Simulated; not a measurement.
# CaBiCl3: a trial structure relaxed

Aim: relax CaBiCl3 from this start, rhombohedral perovskite type (R-3c, No. 167), and see where it ends.

Method: DFT PBE, scalar-relativistic, plane waves, PAW.

1 further run of the same task is left out (it didn't finish). Runs told in other sessions of the task aren't counted.

### Step 1. Starting point

It takes space group R-3c (No. 167, trigonal). Conventional cell: a = 6.763 Å, b = 6.763 Å, c = 16.529 Å, α = 90.00°, β = 90.00°, γ = 120.00°. Ca (site symmetry 32) is surrounded by 12 Cl at 3.21 to 3.55 Å. Bi (site symmetry -3) is surrounded by 6 Cl at 2.40 Å. Cl (site symmetry 2) has 2 Bi at 2.40 Å and 4 Ca at 3.21 to 3.55 Å in its first shell of neighbours.

Coordinates:

```xyz
10
Lattice="3.3815 1.9523 5.5096 -3.3815 1.9523 5.5096 0.0000 -3.9046 5.5096" Properties=species:S:1:pos:R:3 pbc="T T T"
Ca    0.0000    0.0000   12.3966
Ca    0.0000    0.0000    4.1322
Bi    0.0000    0.0000    8.2644
Bi    0.0000    0.0000    0.0000
Cl   -0.1691   -1.9523    6.8870
Cl   -1.6062    1.1226    6.8870
Cl    0.1691    1.9523    9.6418
Cl   -1.7753   -0.8297    9.6418
Cl    1.6062   -1.1226    9.6418
Cl    1.7753    0.8297    6.8870
```

### Step 2. A first look at the start

input.yaml reads:

```yaml
crystal:
  lattice:
    - [3.3814541086, 1.9522834398, 5.5095831869]
    - [-3.3814541086, 1.9522834398, 5.5095831869]
    - [0.0, -3.9045668797, 5.5095831869]
  atoms:
    - { symbol: Ca, position: [0.75, 0.75, 0.75] }
    - { symbol: Ca, position: [0.25, 0.25, 0.25] }
    - { symbol: Bi, position: [0.5, 0.5, 0.5] }
    - { symbol: Bi, position: [0.0, 0.0, 0.0] }
    - { symbol: Cl, position: [0.225, 0.275, 0.75] }
    - { symbol: Cl, position: [0.275, 0.75, 0.225] }
    - { symbol: Cl, position: [0.775, 0.725, 0.25] }
    - { symbol: Cl, position: [0.25, 0.775, 0.725] }
    - { symbol: Cl, position: [0.725, 0.25, 0.775] }
    - { symbol: Cl, position: [0.75, 0.225, 0.275] }
basis:
  ecutwfc: 420
kpoints:
  mp_grid: { grid: [3, 3, 3] }
hamiltonian:
  xc: pbe
scf:
  occupations: { method: gaussian, width: 0.1 }
  lower_state_search: "off"
output:
  forces: true
  stress: true
  eigenvalues: true
```

The run is started by

```console
$ dft run input.yaml --threads 1 --pin off --max-ram 2560MiB --backend cpu --events-out ev --progress --plain --runs-dir out
```

Standard output (excerpt; [...] marks lines left out):

```text
[...]
SCF converged after 7 iterations
Free energy (F): -34900.288074 eV
[...]
E sigma→0 (E₀):  -34900.281689 eV
Entropy (-TS):   -0.012771 eV (-1.277 meV/atom)
Fermi energy:    11.845530 eV
[...]
--- Forces (eV/Å), atoms counted from 1 ---
  atom   1  Ca     0.00000000     0.00000000     0.00000000
  atom   2  Ca     0.00000000    -0.00000000    -0.00000000
  atom   3  Bi    -0.00000000     0.00000000     0.00000000
  atom   4  Bi     0.00000000    -0.00000000    -0.00000000
  atom   5  Cl    -0.69029446     0.00000000     0.00000000
  atom   6  Cl     0.34514723     0.59781253     0.00000000
  atom   7  Cl     0.69029446    -0.00000000     0.00000000
  atom   8  Cl    -0.34514723     0.59781253     0.00000000
[...]
--- Stress (GPa, compression-positive) ---
       37.007867      -0.000000      -0.000000
       -0.000000      37.007867       0.000000
        0.000000       0.000000      36.514542
  P = ⅓ Tr σ = 36.8434 GPa (368.434 kbar)
--- Band table (eV; the first three rows and the last of 6) ---
[...]
```

It took 5.7 s on 1 thread of Arm Neoverse V1, shared host; peak memory 0.46 GiB.

The probe gives pressure 36.8 GPa, largest force 0.69 eV/Å, gap on this mesh none (metal). With stress or forces this large, a rough relaxation on a coarse mesh goes ahead of the careful one.

(Continued in part 2 of 3.)
